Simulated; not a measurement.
# AlInSbAs: lattice vibrations and screening, part 2 of 4

This session takes AlInSbAs and sets out to find the equilibrium cell, relax to small forces and stress, compute the phonons at Γ and, if it has a gap, its response to an electric field and read the electric field gradients at the nuclei.

DFT PBE, scalar-relativistic, plane waves, PAW. The steps go on from the part before. The cell was made up by rule, so the compound may not exist in this form.

**4. The relaxation**

Contents of input.yaml:

```yaml
crystal:
  lattice:
    - [2.1824883122, 1.2600602145, 7.2057186616]
    - [-2.1824883122, 1.2600602145, 7.2057186616]
    - [0.0, -2.5201204291, 7.2057186616]
  atoms:
    - { symbol: Al, position: [0.99482479, 0.99482479, 0.99482479] }
    - { symbol: In, position: [0.5061844021, 0.5061844021, 0.5061844021] }
    - { symbol: Sb, position: [0.1189793318, 0.1189793318, 0.1189793318] }
    - { symbol: As, position: [0.6300114762, 0.6300114762, 0.6300114762] }
basis:
  ecutwfc: 420
kpoints:
  mp_grid: { grid: [12, 12, 12] }
hamiltonian:
  xc: pbe
scf:
  occupations: { method: gaussian, width: 0.1 }
output:
  forces: true
  stress: true
  eigenvalues: true
relax:
  adjacent_minimum: "off"
  f_tol: 0.005
  max_steps: 80
  cell: { stress_tol: 0.05 }
```

Command:

```console
$ dft run input.yaml --threads 2 --pin off --max-ram 7168MiB --backend cpu --events-out ev --progress --plain --runs-dir out
```

The program printed:

```text
Warning: RAYON_NUM_THREADS=2 ignored (pool sized by the plan → 2); use --threads N
basis.fft_grid_basis auto: the FFT boxes are laid along the combinations [[1, 0, -1], [0, 1, -1], [0, 0, 1]] of the cell's own vectors, 4.365, 4.365 and 7.634 Å long. The dense box has 30×30×54 points. Along the cell's own vectors, as sized, it would have 54×54×54, 3.24 times as many. Of the 6 symmetry operations that the crystal satisfies within crystal.symmetry.tolerance (time reversal apart; of a slab, those that keep its plane) the dense box along the cell's own vectors carries 6, and the one as laid loses 4 of those. basis.fft_grid_basis: typed keeps the cell's own vectors: state it where this run's energies or levels are differenced outside the engine with another run's, or held beside a run that keeps those vectors.
Engine: dft, x86_64-unknown-linux-gnu
Pseudopotentials: kind: paw
Pseudopotential: Al, paw, valence charge 3, recommended cutoff 420 eV (normal), Al.paw
Pseudopotential: In, paw, valence charge 13, recommended cutoff 420 eV (normal), In.paw
Pseudopotential: Sb, paw, valence charge 15, recommended cutoff 420 eV (normal), Sb.paw
Pseudopotential: As, paw, valence charge 15, recommended cutoff 420 eV (normal), As.paw
Functional definition: PBE
  parameter kappa = 0.804
  parameter beta = 0.06672455060314922
  exchange = pbe_x(kappa = kappa, mu = beta*pi^2/3)
  correlation = pbe_c(beta = beta)
Crystal: 4 atoms, lattice volume = 118.897 Å³
Basis set: ecut = 420 eV, 2347 PW (Γ), FFT grids on a1−a3, a2−a3, a3, exchange–correlation on 60×60×108 points (8 copies of the dense FFT grid, shifted against one another)
Bands: 28, of which v1, the nominal top of the filled ones, is band 23 counted from 1 (22 counted from 0)
Symmetry: 6 space group operations
Space group: R3m (ITA 160), of the structure as read, at distance tolerance 4.9e-5 Å
k-points: 189 of 1728 (time reversal used)
Non-local potential: Al, projectors of the file, l = 0: 2, l = 1: 2, l = 2: 1
Non-local potential: In, projectors of the file, l = 0: 2, l = 1: 2, l = 2: 2, l = 3: 2
Non-local potential: Sb, projectors of the file, l = 0: 2, l = 1: 2, l = 2: 2, l = 3: 2
Non-local potential: As, projectors of the file, l = 0: 2, l = 1: 2, l = 2: 3, l = 3: 1
PAW form: soft (Blöchl's): semilocal exchange-correlation on the pseudo side does not see the compensation charge
PAW one-centre angular grid: Al, 110 points (default); XC on 64 Gauss nodes
PAW one-centre angular grid: In, 590 points (default); XC on 64 Gauss nodes
PAW one-centre angular grid: Sb, 590 points (default); XC on 64 Gauss nodes
PAW one-centre angular grid: As, 590 points (default); XC on 64 Gauss nodes
Initial density: superposition of atomic densities (neutral atoms: chi_scale 0, normalization atom), corrected by the library's trained network
Initial wavefunctions: pseudopotential atomic-orbital guess
Functional: x = pbe(κ = 0.804, μ = 0.2195149727645171), c = pbe(β = 0.06672455060314922)
SCF iter   1: F=—  HF=-17476.693896 eV  |F-HF|=—  |Δ(HF+E_count)|=         —  Δρ=3.08e-3  dr2=5.53e-2  ethr=1.77e-3  ⟨swp⟩=6.3  Hψ=23983  notcnv=0
preconditioner: auto → Kerker (q_TF=auto, 2.329 Å⁻¹)  [metal: Δε(μ)=0.080 eV  Ē_g=11.488 eV  σ=0.100 eV  W_gap=0.41  n_scr=28 (ndim 8)  ℏωp=17.4 eV  f_vac=0.054  D(μ)=0.09/eV (n_scr^D=0)]
SCF iter   2: F=—  HF=-17476.684335 eV  |F-HF|=—  |Δ(HF+E_count)|=   9.56e-3  Δρ=1.89e-3  dr2=2.74e-2  ethr=1.20e-4  ⟨swp⟩=1.1  Hψ=6831  notcnv=0
SCF iter   3: F=—  HF=-17476.677783 eV  |F-HF|=—  |Δ(HF+E_count)|=   6.55e-3  Δρ=9.31e-4  dr2=5.31e-3  ethr=5.95e-5  ⟨swp⟩=2.0  Hψ=5824  notcnv=0
SCF iter   4: F=—  HF=-17476.676597 eV  |F-HF|=—  |Δ(HF+E_count)|=   1.19e-3  Δρ=4.93e-4  dr2=1.22e-3  ethr=1.15e-5  ⟨swp⟩=2.0  Hψ=5959  notcnv=0
SCF iter   5: F=—  HF=-17476.676396 eV  |F-HF|=—  |Δ(HF+E_count)|=   2.01e-4  Δρ=2.70e-4  dr2=1.44e-4  ethr=2.65e-6  ⟨swp⟩=2.0  Hψ=9472  notcnv=0
SCF iter   6: F=—  HF=-17476.676349 eV  |F-HF|=—  |Δ(HF+E_count)|=   4.75e-5  Δρ=1.36e-4  dr2=5.48e-5  ethr=3.14e-7  ⟨swp⟩=2.0  Hψ=9344  notcnv=0
SCF iter   7: F=—  HF=-17476.676349 eV  |F-HF|=—  |Δ(HF+E_count)|=   4.05e-7  Δρ=5.44e-5  dr2=9.15e-6  ethr=1.19e-7  ⟨swp⟩=2.9  Hψ=9410  notcnv=0  defer=144
SCF iter   8: F=—  HF=-17476.676355 eV  |F-HF|=—  |Δ(HF+E_count)|=   5.69e-6  Δρ=2.32e-5  dr2=1.21e-6  ethr=1.99e-8  ⟨swp⟩=2.0  Hψ=9250  notcnv=0  defer=145
SCF iter   9: F=—  HF=-17476.676356 eV  |F-HF|=—  |Δ(HF+E_count)|=   1.16e-6  Δρ=8.77e-6  dr2=1.64e-7  ethr=2.63e-9  ⟨swp⟩=2.0  Hψ=7583  notcnv=0  defer=147
SCF iter  10: F=-17476.676356 eV  HF=-17476.676356 eV  |F-HF|=2.48e-8  |Δ(HF+E_count)|=   1.64e-7  Δρ=3.20e-6  dr2=2.37e-8  ethr=2.17e-10  ⟨swp⟩=10.0  Hψ=23371  notcnv=0
SCF 1 converged in 10 iterations: F = -17476.676356 eV  dr2 = 2.37e-8
relax step   1: F+E_penalty+E_count = -17476.67635631 eV  Δ(F+E_penalty+E_count) = +0.000e0 eV  max|allowed force component| = 3.464e-2 eV/Å  Δτ_max = 0.0000 Å  P = -0.087 GPa  Ω = 118.897 Å³  (10 SCF iters, dr2 threshold 1.00e-7 eV, accepted)
Crystal: 4 atoms, lattice volume = 118.549 Å³
Basis set: ecut = 420 eV, 2335 PW (Γ), FFT grids on a1−a3, a2−a3, a3, exchange–correlation on 60×60×108 points (8 copies of the dense FFT grid, shifted against one another)
Initial density: handed on by an earlier stage of this run
Initial wavefunctions: those handed on with the density
iter 1 solved again at ethr=6.01e-7 eV; its pass at ethr=3.10e-3 eV (dr2=2.76e-4 eV) is discarded
SCF iter   1: F=—  HF=-17476.676314 eV  |F-HF|=—  |Δ(HF+E_count)|=         —  Δρ=4.19e-4  dr2=2.69e-4  ethr=6.01e-7  ⟨swp⟩=2.9  Hψ=28914  notcnv=0
preconditioner: auto → Kerker (q_TF=auto, 2.330 Å⁻¹)  [metal: Δε(μ)=0.016 eV  Ē_g=11.444 eV  σ=0.100 eV  W_gap=0.09  n_scr=28 (ndim 8)  ℏωp=17.4 eV  f_vac=0.047  D(μ)=0.17/eV (n_scr^D=0)]
SCF iter   2: F=—  HF=-17476.676276 eV  |F-HF|=—  |Δ(HF+E_count)|=   3.85e-5  Δρ=2.32e-4  dr2=1.24e-4  ethr=5.84e-7  ⟨swp⟩=1.0  Hψ=5292  notcnv=0
SCF iter   3: F=—  HF=-17476.676254 eV  |F-HF|=—  |Δ(HF+E_count)|=   2.10e-5  Δρ=5.90e-5  dr2=2.59e-5  ethr=2.69e-7  ⟨swp⟩=2.2  Hψ=6731  notcnv=0
SCF iter   4: F=—  HF=-17476.676236 eV  |F-HF|=—  |Δ(HF+E_count)|=   1.80e-5  Δρ=3.11e-5  dr2=6.34e-6  ethr=5.63e-8  ⟨swp⟩=2.0  Hψ=9570  notcnv=0
SCF iter   5: F=—  HF=-17476.676235 eV  |F-HF|=—  |Δ(HF+E_count)|=   1.78e-6  Δρ=1.95e-5  dr2=2.29e-6  ethr=1.38e-8  ⟨swp⟩=2.0  Hψ=9448  notcnv=0
SCF iter   6: F=—  HF=-17476.676234 eV  |F-HF|=—  |Δ(HF+E_count)|=   2.70e-7  Δρ=8.21e-6  dr2=1.90e-7  ethr=4.99e-9  ⟨swp⟩=2.0  Hψ=6380  notcnv=0
SCF iter   7: F=-17476.676234 eV  HF=-17476.676234 eV  |F-HF|=1.90e-8  |Δ(HF+E_count)|=   4.43e-8  Δρ=3.06e-6  dr2=3.16e-8  ethr=1.63e-10  ⟨swp⟩=5.7  Hψ=20024  notcnv=0
SCF 2 converged in 7 iterations: F = -17476.676234 eV  dr2 = 3.16e-8
relax step   2: F+E_penalty+E_count = -17476.67623449 eV  Δ(F+E_penalty+E_count) = +1.218e-4 eV  max|allowed force component| = 5.121e-2 eV/Å  Δτ_max = 0.0093 Å  P = +0.105 GPa  Ω = 118.549 Å³  energy of the carried Pulay correction = +6.692e-5 eV  (7 SCF iters, dr2 threshold 7.50e-8 eV, rejected (line search))
Crystal: 4 atoms, lattice volume = 118.719 Å³
iter 1 solved again at ethr=2.27e-7 eV; its pass at ethr=3.10e-3 eV (dr2=1.04e-4 eV) is discarded
SCF iter   1: F=—  HF=-17476.676596 eV  |F-HF|=—  |Δ(HF+E_count)|=         —  Δρ=2.77e-4  dr2=1.04e-4  ethr=2.27e-7  ⟨swp⟩=2.8  Hψ=26574  notcnv=0
preconditioner: auto → Kerker (q_TF=auto, 2.330 Å⁻¹)  [metal: Δε(μ)=0.042 eV  Ē_g=11.439 eV  σ=0.100 eV  W_gap=0.23  n_scr=28 (ndim 8)  ℏωp=17.4 eV  f_vac=0.048  D(μ)=0.18/eV (n_scr^D=0)]
SCF iter   2: F=—  HF=-17476.676580 eV  |F-HF|=—  |Δ(HF+E_count)|=   1.58e-5  Δρ=1.47e-4  dr2=4.72e-5  ethr=2.27e-7  ⟨swp⟩=1.0  Hψ=5294  notcnv=0
SCF iter   3: F=—  HF=-17476.676558 eV  |F-HF|=—  |Δ(HF+E_count)|=   2.26e-5  Δρ=4.14e-5  dr2=1.18e-5  ethr=1.03e-7  ⟨swp⟩=2.2  Hψ=9553  notcnv=0
SCF iter   4: F=—  HF=-17476.676557 eV  |F-HF|=—  |Δ(HF+E_count)|=   7.38e-7  Δρ=2.12e-5  dr2=3.09e-6  ethr=2.58e-8  ⟨swp⟩=2.0  Hψ=9531  notcnv=0
SCF iter   5: F=—  HF=-17476.676557 eV  |F-HF|=—  |Δ(HF+E_count)|=   2.59e-7  Δρ=1.43e-5  dr2=9.98e-7  ethr=6.71e-9  ⟨swp⟩=2.1  Hψ=9511  notcnv=0
SCF iter   6: F=—  HF=-17476.676557 eV  |F-HF|=—  |Δ(HF+E_count)|=   9.48e-8  Δρ=5.44e-6  dr2=7.51e-8  ethr=2.17e-9  ⟨swp⟩=2.0  Hψ=6382  notcnv=0
SCF iter   7: F=—  HF=-17476.676557 eV  |F-HF|=—  |Δ(HF+E_count)|=   2.24e-8  Δρ=1.85e-6  dr2=1.10e-8  ethr=1.63e-10  ⟨swp⟩=2.0  Hψ=7615  notcnv=0
SCF iter   8: F=—  HF=-17476.676557 eV  |F-HF|=—  |Δ(HF+E_count)|=   9.34e-9  Δρ=7.39e-7  dr2=1.62e-9  ethr=2.38e-11  ⟨swp⟩=2.0  Hψ=9645  notcnv=0
SCF iter   9: F=—  HF=-17476.676557 eV  |F-HF|=—  |Δ(HF+E_count)|=   1.50e-9  Δρ=3.14e-7  dr2=1.90e-10  ethr=3.53e-12  ⟨swp⟩=2.0  Hψ=9647  notcnv=0
SCF iter  10: F=-17476.676557 eV  HF=-17476.676557 eV  |F-HF|=3.64e-12  |Δ(HF+E_count)|=  1.89e-10  Δρ=1.24e-7  dr2=3.13e-11  ethr=1.00e-12  ⟨swp⟩=5.0  Hψ=18441  notcnv=0
SCF 3 converged in 10 iterations: F = -17476.676557 eV  dr2 = 3.13e-11
relax step   3: F+E_penalty+E_count = -17476.67655666 eV  Δ(F+E_penalty+E_count) = -2.003e-4 eV  max|allowed force component| = 9.327e-4 eV/Å  Δτ_max = 0.0042 Å  P = +0.002 GPa  Ω = 118.719 Å³  energy of the carried Pulay correction = +3.424e-5 eV  (10 SCF iters, accepted)
Initial wavefunctions: pseudopotential atomic-orbital guess (no wavefunctions were taken with the density)
iter 1 solved again at ethr=2.66e-7 eV; its pass at ethr=3.10e-3 eV (dr2=1.22e-4 eV) is discarded
SCF iter   1: F=—  HF=-17476.676531 eV  |F-HF|=—  |Δ(HF+E_count)|=         —  Δρ=2.23e-6  dr2=3.62e-9  ethr=2.66e-7  ⟨swp⟩=3.0  Hψ=38237  notcnv=0
eigensolver tolerance schedule: the retry pair's looser diagonalisation over-reported the residual by 33838.10 of it (diagonalisation noise at an unbounded share of the residual, at the tolerance the schedule requests for it); recorded, not acted on — ethr = c·dr2/N_el stays at c = 1.0e-1
preconditioner: auto → Kerker (q_TF=auto, 2.330 Å⁻¹)  [metal: Δε(μ)=0.008 eV  Ē_g=11.436 eV  σ=0.100 eV  W_gap=0.04  n_scr=28 (ndim 8)  ℏωp=17.4 eV  f_vac=0.047  D(μ)=0.18/eV (n_scr^D=0)]
SCF iter   2: F=—  HF=-17476.676519 eV  |F-HF|=—  |Δ(HF+E_count)|=   1.19e-5  Δρ=1.23e-6  dr2=6.74e-10  ethr=7.86e-12  ⟨swp⟩=3.2  Hψ=13108  notcnv=0
SCF iter   3: F=—  HF=-17476.676519 eV  |F-HF|=—  |Δ(HF+E_count)|=  2.55e-10  Δρ=6.90e-7  dr2=2.68e-10  ethr=1.47e-12  ⟨swp⟩=2.0  Hψ=8598  notcnv=0
SCF iter   4: F=-17476.676519 eV  HF=-17476.676519 eV  |F-HF|=1.09e-11  |Δ(HF+E_count)|=  1.27e-10  Δρ=1.36e-7  dr2=2.80e-11  ethr=1.00e-12  ⟨swp⟩=4.5  Hψ=20935  notcnv=0
SCF 4 converged in 4 iterations: F = -17476.676519 eV  dr2 = 2.80e-11
relax step   4: F+E_penalty+E_count = -17476.67651885 eV  Δ(F+E_penalty+E_count) = +3.781e-5 eV  max|allowed force component| = 9.286e-4 eV/Å  Δτ_max = 0.0000 Å  P = +0.002 GPa  Ω = 118.719 Å³  stress off target by 1.79e-3 GPa  SCF on the basis re-selected at this cell (its energy is not comparable with the rows above)  (4 SCF iters)
basis re-selected at this cell: Δ(F+E_penalty+E_count) = +3.781e-5 eV, ΔP = +0.000 GPa vs the last step (what re-selecting the basis moved, of the pressure what is left beyond the Pulay correction that the steps carried, after the strain that the cell walked since its last selection, with what the two solves' SCF thresholds leave and, on support functions, any second-order correction that the steps lacked; it is no measure of the basis error at this ecutwfc). This SCF's stress stands 1.79e-3 GPa from its target on what of the cell is left free (relax.cell.stress_tol is 5.00e-2 GPa) and its largest allowed force component is 9.29e-4 eV/Å (relax.f_tol is 5.00e-3 eV/Å): within both
SCF converged after 4 iterations
Free energy (F): -17476.676519 eV
Harris-Foulkes:  -17476.676519 eV  (|F-HF|=1.09e-11)
Internal energy: -17476.675610 eV  (E = F + TS)
E sigma→0 (E₀):  -17476.676065 eV
Entropy (-TS):   -0.000908 eV (-0.227 meV/atom)
Fermi energy:    6.969972 eV
--- Per-component energies (eV) ---
  E_band       = -546.638244
  E_kinetic    = 574.299525
  E_local      = -5533.919309  (includes V_loc(G=0)·N_el)
  E_nonlocal   = 69.996204
  E_hartree    = 2608.916824
  E_xc         = -471.151166
  E_vxc        = -301.826997  (∫ρ·V_xc dr)
  E_paw        = -11034.656051  (= ΣΔE_a)
  E_vpaw       = -573.021521  (= ΣTr[D̂ρ^β])
  E_aug_tail   = 0.000030  (compensation charges beyond the density's cutoff)
  E_ewald      = -3690.161668
  E_smearing   = -0.000908  (= −TS)
  E_closure    = -0.000000  (closes the sum)
  Σ components = -17476.676519   (vs F -17476.676519, Δ=0.00e0)
--- Forces (eV/Å), atoms counted from 1 ---
  atom   1  Al     0.00000000    -0.00000000     0.00022954
  atom   2  In    -0.00000000     0.00000000    -0.00092891
  atom   3  Sb    -0.00000000    -0.00000000     0.00086226
  atom   4  As    -0.00000000     0.00000000    -0.00016403
  max |Σ_I F_I| component: 1.14e-6 eV/Å
--- Stress (GPa, compression-positive) ---
        0.001472       0.000000       0.000000
        0.000000       0.001472      -0.000000
        0.000000      -0.000000       0.001787
  P = ⅓ Tr σ = 0.0016 GPa (0.016 kbar)
--- Band table (eV; the first three rows and the last of 189) ---
  k-point 0: bands = ["-28.6636", "-28.6572", "-28.6572", "-28.6522", "-28.6522", "-21.5483", "-21.5483", "-21.5481", "-21.5283", "-21.5283", "-7.7143", "-7.6721", "-7.6721", "-7.5897", "-7.5897", "-4.7795", "-3.0999", "1.0131", "5.1139", "5.1139", "6.0626", "6.5918", "6.9896", "6.9896", "8.0717", "9.7982", "9.7982", "10.0106"]
  k-point 1: bands = ["-28.6636", "-28.6572", "-28.6572", "-28.6522", "-28.6521", "-21.5483", "-21.5481", "-21.5479", "-21.5283", "-21.5281", "-7.7142", "-7.6746", "-7.6700", "-7.5910", "-7.5896", "-4.7333", "-3.0522", "1.0510", "4.5592", "5.0437", "6.0119", "6.2181", "6.8322", "7.1999", "8.5088", "9.7057", "9.9906", "10.2144"]
  k-point 2: bands = ["-28.6635", "-28.6572", "-28.6572", "-28.6522", "-28.6521", "-21.5485", "-21.5478", "-21.5475", "-21.5284", "-21.5277", "-7.7162", "-7.6792", "-7.6645", "-7.5943", "-7.5891", "-4.6008", "-2.9149", "1.1463", "3.7388", "4.8693", "4.9918", "5.9571", "6.4734", "7.8481", "8.9416", "9.5872", "10.2690", "10.4816"]
  k-point 188: bands = ["-28.6636", "-28.6572", "-28.6572", "-28.6522", "-28.6522", "-21.5483", "-21.5483", "-21.5481", "-21.5283", "-21.5283", "-7.7138", "-7.6721", "-7.6721", "-7.5897", "-7.5897", "-4.6080", "-3.5055", "2.7013", "3.1918", "5.1743", "5.1743", "6.7625", "6.7625", "7.0402", "8.9144", "10.2004", "10.2004", "10.7629"]
--- Relaxed structure (3 steps of the walk, 2 accepted, 1 SCFs on fresh bases) ---
  F+E_penalty+E_count = -17476.67651885 eV   max|allowed force component| = 9.286e-4 eV/Å   (the final SCF, on the basis selected at the relaxed cell)
  cell:  # Å, volume = 118.7190 Å³
    - [2.1809863304673835, 1.2591930449775735, 7.204828109865803]
    - [-2.1809863304673835, 1.2591930449775735, 7.204828109865803]
    - [-1.522917336977765e-19, -2.5183860900051402, 7.204828109857067]
  atoms:
    - { symbol: Al, position: [0.9950168504124043, 0.9950168504124043, 0.9950168504124043] }
    - { symbol: In, position: [0.5060831876275778, 0.5060831876275778, 0.5060831876275778] }
    - { symbol: Sb, position: [0.11900023961217582, 0.11900023961217582, 0.11900023961217583] }
    - { symbol: As, position: [0.6298997224478421, 0.6298997224478421, 0.6298997224478421] }
```

It took 2.8 min on 2 threads of Intel Xeon Platinum 8259CL at 2.50GHz (Skylake/Cascade Lake), shared host; peak memory 0.85 GiB.

Step by step:

```csv
step,energy from step 1 (eV/cell),largest force component (eV/Å),pressure (GPa),volume (Å³)
1,0.0000,0.0346,-0.09,118.90
2,0.0001,0.0512,0.11,118.55
3,-0.0002,0.0009,0.00,118.72
4,-0.0002,0.0009,0.00,118.72
```

Step 1 is the start. Step 4 repeats the geometry before it on a plane-wave basis chosen anew for that cell, so its energy need not be comparable with the rows above. Step 2 was tried and not accepted.

Lengths and angles in the start's conventional setting:

|  | before | after | change |
| --- | --- | --- | --- |
| a (Å) | 4.365 | 4.362 | -0.1 % |
| b (Å) | 4.365 | 4.362 | -0.1 % |
| c (Å) | 21.617 | 21.614 | 0.0 % |
| volume (Å³/atom) | 29.72 | 29.68 | -0.1 % |
| shortest distance (Å) | 2.610 | 2.610 | 0.0 % |
| space group (0.01 Å) | R3m | R3m | same |

The run keeps the 6 symmetry operations of the start, so it could not have lowered the symmetry.

**5. A run with other settings**

Contents of input.yaml:

```yaml
crystal:
  lattice:
    - [2.1809863305, 1.259193045, 7.2048281099]
    - [-2.1809863305, 1.259193045, 7.2048281099]
    - [0.0, -2.51838609, 7.2048281099]
  atoms:
    - { symbol: Al, position: [0.9950168504, 0.9950168504, 0.9950168504] }
    - { symbol: In, position: [0.5060831876, 0.5060831876, 0.5060831876] }
    - { symbol: Sb, position: [0.1190002396, 0.1190002396, 0.1190002396] }
    - { symbol: As, position: [0.6298997224, 0.6298997224, 0.6298997224] }
basis:
  ecutwfc: 420
  ecutrho_ratio: 1
kpoints:
  mp_grid: { grid: [12, 12, 12] }
hamiltonian:
  xc: pbe
scf:
  occupations: { method: gaussian, width: 0.1 }
  max_iter: 80
output:
  forces: true
  eigenvalues: true
  stress: true
```

Command:

```console
$ dft run input.yaml --threads 2 --pin off --max-ram 7168MiB --backend cpu --events-out ev --progress --plain --runs-dir out
```

The program printed, shortened:

```text
Warning: basis.ecutrho_ratio = 1 (ecutrho = 420 eV) is below the records' recommended 1680 eV
settings of this run that can trade accuracy for cost: basis.ecutrho_ratio < 4. Do not mix this run's numbers with those of runs without the same settings; the input reference describes each key
Warning: RAYON_NUM_THREADS=2 ignored (pool sized by the plan → 2); use --threads N
[...]
[... 2 set-up lines as earlier in the session ...]
[...]
  atom   3  Sb     0.00000000    -0.00000000    -0.00711742
  atom   4  As     0.00000000     0.00000000     0.02331302
[...]
--- Stress (GPa, compression-positive) ---
        1.134642       0.000000       0.000000
        0.000000       1.134642       0.000000
        0.000000       0.000000       1.010347
  P = ⅓ Tr σ = 1.0932 GPa (10.932 kbar)
--- Band table (eV; the first three rows and the last of 189) ---
[... band rows left out ...]
[...]
settings of this run that can trade accuracy for cost: basis.ecutrho_ratio < 4. Do not mix this run's numbers with those of runs without the same settings; the input reference describes each key
```

Wall time 37 s (2 threads of Intel Xeon Platinum 8259CL at 2.50GHz (Skylake/Cascade Lake), shared host); peak memory 0.77 GiB.

**6. Can this result be trusted?**

The program finished normally, with warnings (cutoff below recommended). Its log warns: «basis.ecutrho_ratio = 1 (ecutrho = 420 eV) is below the records' recommended 1680 eV»

The suspect setting: basis.ecutrho_ratio is 1. The density cutoff must be at least four times the energy cutoff of the waves.

To undo it: delete basis.ecutrho_ratio (the default then holds).

| run | ending | energy change | pressure (GPa) | gap (eV) | force (eV/Å) | cycles | time |
| --- | --- | --- | --- | --- | --- | --- | --- |
| step 4 | converged | 0 | 0.0 | 0.00 | 0.00 | - | 2.8 min |
| altered | converged | -75.7 meV/atom | 1.1 | 0.00 | 0.03 | 10 | 37 s |

Changing the numerical grids moves the energy by -75.7 meV/atom, and the pressure goes from 0.0 to 1.1 GPa and the largest force goes from 0.00 to 0.03 eV/Å. The log warns that the cutoff is under what these potentials recommend, so the shift holds truncation error.

The cell was built by a swap of Sb by As on half of its sites in AlInSb2; it need not be the stable form of this composition.

(Part 2 of 4 ends here.)
